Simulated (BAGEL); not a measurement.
# HF/def2-SVP (density fitting with cc-pvqz-jkfit) run of CH7BNP (SMILES CB(N)P)

Aim: the vertical singlet–triplet gap of CH7BNP at HF/def2-SVP (density fitting with cc-pvqz-jkfit), from 2 runs. 

The calculation is run with BAGEL 1.2.2.

2 further runs of the same task are left out: 2 set aside as unsound or not needed.

**1. Starting point**

CH7BNP: 11 atoms, total charge 0, spin state singlet. As SMILES, `CB(N)P`. Geometry: relaxed at PBE0-D4/def2-TZVP. This is one conformer, not always the lowest.

Bond lengths: C1–B2 1.573 Å, B2–N3 1.394 Å, B2–P4 1.937 Å, C1–H5 1.094 Å, C1–H6 1.094 Å, C1–H7 1.095 Å, N3–H8 1.005 Å, N3–H9 1.007 Å, P4–H10 1.420 Å, P4–H11 1.417 Å. Some angles: C1–B2–N3 120.8°, C1–B2–P4 119.5°, N3–B2–P4 119.5°, B2–C1–H5 111.6°, B2–C1–H6 113.3°, B2–C1–H7 110.2°, B2–N3–H8 124.1°, B2–N3–H9 122.3°, B2–P4–H10 98.9°, B2–P4–H11 97.1°.

**2. The energy at HF/def2-SVP (density fitting with cc-pvqz-jkfit)**

input.json reads:

```json
{ "bagel" : [

{
  "title" : "molecule",
  "basis" : "svp",
  "df_basis" : "cc-pvqz-jkfit",
  "angstrom" : true,
  "geometry" : [
    { "atom" : "C", "xyz" : [      -1.093200,       0.922600,      -0.128000 ] },
    { "atom" : "B", "xyz" : [       0.002900,      -0.179800,       0.111900 ] },
    { "atom" : "N", "xyz" : [       0.427100,      -0.495900,       1.401400 ] },
    { "atom" : "P", "xyz" : [       0.670900,      -1.204900,      -1.389100 ] },
    { "atom" : "H", "xyz" : [      -1.903500,       0.553200,      -0.763700 ] },
    { "atom" : "H", "xyz" : [      -1.537000,       1.299300,       0.798300 ] },
    { "atom" : "H", "xyz" : [      -0.659600,       1.776600,      -0.659200 ] },
    { "atom" : "H", "xyz" : [       1.134100,      -1.179200,       1.611000 ] },
    { "atom" : "H", "xyz" : [       0.043300,      -0.049800,       2.218400 ] },
    { "atom" : "H", "xyz" : [       2.007200,      -1.393300,      -0.948800 ] },
    { "atom" : "H", "xyz" : [       0.973300,      -0.105700,      -2.231400 ] }
  ]
},

{
  "title" : "hf"
},

{
  "title" : "print",
  "file" : "orbitals.molden",
  "orbitals" : true
}

]}
```

Started as:

```bash
BAGEL_NUM_THREADS=1 BAGEL input.json > input.out
```

The program printed:

```text
* using 1 threads per process

  ===============================================================
  ===============================================================

  *** Geometry ***

  { "atom" : "C", "xyz" : [     -2.065849,      1.743461,     -0.241885 ] },
  { "atom" : "B", "xyz" : [      0.005480,     -0.339773,      0.211460 ] },
  { "atom" : "N", "xyz" : [      0.807102,     -0.937115,      2.648262 ] },
  { "atom" : "P", "xyz" : [      1.267817,     -2.276931,     -2.625019 ] },
  { "atom" : "H", "xyz" : [     -3.597094,      1.045396,     -1.443184 ] },
  { "atom" : "H", "xyz" : [     -2.904509,      2.455321,      1.508568 ] },
  { "atom" : "H", "xyz" : [     -1.246463,      3.357287,     -1.245707 ] },
  { "atom" : "H", "xyz" : [      2.143138,     -2.228365,      3.044349 ] },
  { "atom" : "H", "xyz" : [      0.081825,     -0.094108,      4.192168 ] },
  { "atom" : "H", "xyz" : [      3.793058,     -2.632955,     -1.792972 ] },
  { "atom" : "H", "xyz" : [      1.839270,     -0.199744,     -4.216735 ] },

  Number of auxiliary basis functions:      823

  Since a DF basis is specified, we compute 2- and 3-index integrals:
    o Being stored without compression. Storage requirement is 0.059 GB

  Number of basis functions:       95
  Number of electrons      :       40

    * METHOD: MOLECULE                             1.04

  *** RHF ***

  === Nuclear Repulsion ===
   147.8198704586

      * DIIS with orbital gradients will be used.

  === RHF iteration (svp) ===
      0       -461.45026806          0.01813908           0.17
      1       -461.62649559          0.00967595           0.17
      2       -461.67476330          0.00155112           0.17
      3       -461.67706418          0.00047232           0.17
      4       -461.67721472          0.00009403           0.17
      5       -461.67722960          0.00002506           0.17
      6       -461.67723075          0.00000713           0.17
      7       -461.67723083          0.00000244           0.17
      8       -461.67723084          0.00000093           0.17
      9       -461.67723084          0.00000026           0.17
     10       -461.67723084          0.00000009           0.17
     11       -461.67723084          0.00000004           0.17
     12       -461.67723084          0.00000002           0.17
     13       -461.67723084          0.00000000           0.19
    * SCF iteration converged.

    * Permanent dipole moment:
           (   -0.168072,    -0.317499,    -0.905988) a.u.

    * METHOD: HF                                   2.78

    * METHOD: PRINT                                0.02

  ===============================================================
```

Wall time 4.2 s (1 thread of Intel Xeon Platinum 8259CL at 2.50GHz (Skylake/Cascade Lake), shared host); peak memory 0.2 GiB.

**3. The triplet**

input.json reads:

```json
{ "bagel": [

{
  "title": "molecule",
  "basis": "svp",
  "df_basis": "cc-pvqz-jkfit",
  "angstrom": "true",
  "geometry": [
    { "atom": "C", "xyz": [      -1.093200,       0.922600,      -0.128000 ] },
    { "atom": "B", "xyz": [       0.002900,      -0.179800,       0.111900 ] },
    { "atom": "N", "xyz": [       0.427100,      -0.495900,       1.401400 ] },
    { "atom": "P", "xyz": [       0.670900,      -1.204900,      -1.389100 ] },
    { "atom": "H", "xyz": [      -1.903500,       0.553200,      -0.763700 ] },
    { "atom": "H", "xyz": [      -1.537000,       1.299300,       0.798300 ] },
    { "atom": "H", "xyz": [      -0.659600,       1.776600,      -0.659200 ] },
    { "atom": "H", "xyz": [       1.134100,      -1.179200,       1.611000 ] },
    { "atom": "H", "xyz": [       0.043300,      -0.049800,       2.218400 ] },
    { "atom": "H", "xyz": [       2.007200,      -1.393300,      -0.948800 ] },
    { "atom": "H", "xyz": [       0.973300,      -0.105700,      -2.231400 ] }
  ]
},

{
  "title": "uhf",
  "nopen": 2
},

{
  "title": "print",
  "file": "orbitals.molden",
  "orbitals": "true"
}

]}
```

Started as:

```bash
BAGEL_NUM_THREADS=1 BAGEL input.json > input.out
```

The program printed:

```text
* using 1 threads per process

  ===============================================================
  ===============================================================

  *** Geometry ***

  { "atom" : "C", "xyz" : [     -2.065849,      1.743461,     -0.241885 ] },
  { "atom" : "B", "xyz" : [      0.005480,     -0.339773,      0.211460 ] },
  { "atom" : "N", "xyz" : [      0.807102,     -0.937115,      2.648262 ] },
  { "atom" : "P", "xyz" : [      1.267817,     -2.276931,     -2.625019 ] },
  { "atom" : "H", "xyz" : [     -3.597094,      1.045396,     -1.443184 ] },
  { "atom" : "H", "xyz" : [     -2.904509,      2.455321,      1.508568 ] },
  { "atom" : "H", "xyz" : [     -1.246463,      3.357287,     -1.245707 ] },
  { "atom" : "H", "xyz" : [      2.143138,     -2.228365,      3.044349 ] },
  { "atom" : "H", "xyz" : [      0.081825,     -0.094108,      4.192168 ] },
  { "atom" : "H", "xyz" : [      3.793058,     -2.632955,     -1.792972 ] },
  { "atom" : "H", "xyz" : [      1.839270,     -0.199744,     -4.216735 ] },

  Number of auxiliary basis functions:      823

  Since a DF basis is specified, we compute 2- and 3-index integrals:
    o Being stored without compression. Storage requirement is 0.059 GB

  Number of basis functions:       95
  Number of electrons      :       40

    * METHOD: MOLECULE                             1.05

  *** Open-shell HF ***

  === Nuclear Repulsion ===
   147.8198704586

      * DIIS with orbital gradients will be used.

  === UHF iteration (svp) ===
      0       -461.12779502          0.04314687           0.34
      1       -461.33474138          0.02937057           0.39
      2       -461.42068895          0.01813789           0.40
      3       -461.46893822          0.00175738           0.34
      4       -461.47203011          0.00094182           0.34
      5       -461.47291318          0.00054997           0.34
      6       -461.47368541          0.00033025           0.36
      7       -461.47413113          0.00018297           0.34
      8       -461.47427109          0.00009759           0.34
      9       -461.47433028          0.00007285           0.34
     10       -461.47435403          0.00005161           0.34
     11       -461.47436723          0.00004339           0.36
     12       -461.47437936          0.00003135           0.34
     13       -461.47438817          0.00001887           0.34
     14       -461.47439066          0.00001235           0.34
     15       -461.47439203          0.00000658           0.34
     16       -461.47439228          0.00000429           0.37
     17       -461.47439243          0.00000232           0.34
     18       -461.47439246          0.00000167           0.34
     19       -461.47439248          0.00000111           0.34
     20       -461.47439249          0.00000076           0.34
     21       -461.47439249          0.00000061           0.34
     22       -461.47439250          0.00000046           0.34
     23       -461.47439250          0.00000035           0.34
     24       -461.47439250          0.00000023           0.34
     25       -461.47439250          0.00000014           0.34
     26       -461.47439250          0.00000009           0.34
     27       -461.47439250          0.00000006           0.34
     28       -461.47439250          0.00000005           0.36
     29       -461.47439250          0.00000003           0.34
     30       -461.47439250          0.00000003           0.34
     31       -461.47439250          0.00000002           0.34
     32       -461.47439250          0.00000001           0.34
     33       -461.47439250          0.00000001           0.34
    * SCF iteration converged.

    * S^2 (UHF) is 2.0108

    * Permanent dipole moment:
           (   -0.360411,     0.609115,     0.170828) a.u.

    * METHOD: UHF                                 12.19

    * METHOD: PRINT                                0.02

  ===============================================================
```

It took 14 s on 1 thread of Intel Xeon Platinum 8259CL at 2.50GHz (Skylake/Cascade Lake), shared host; peak memory 0.2 GiB.

**4. Results**

Level: HF/def2-SVP (density fitting with cc-pvqz-jkfit).

| quantity | value |
| --- | --- |
| singlet: total energy | -461.67723 Eh |
| singlet: dipole moment | 2.48 D |
| singlet: HOMO energy | -9.40 eV |
| singlet: LUMO energy | 4.13 eV |
| singlet: HOMO–LUMO gap | 13.53 eV |
| triplet: total energy | -461.47439 Eh |
| triplet: dipole moment | 1.85 D |
| triplet: ⟨S²⟩ | 2.011 |
| vertical energy of the triplet above the singlet | 5.520 eV |

What this shows: At this shape the triplet lies 5.52 eV (127 kcal/mol) above the singlet.
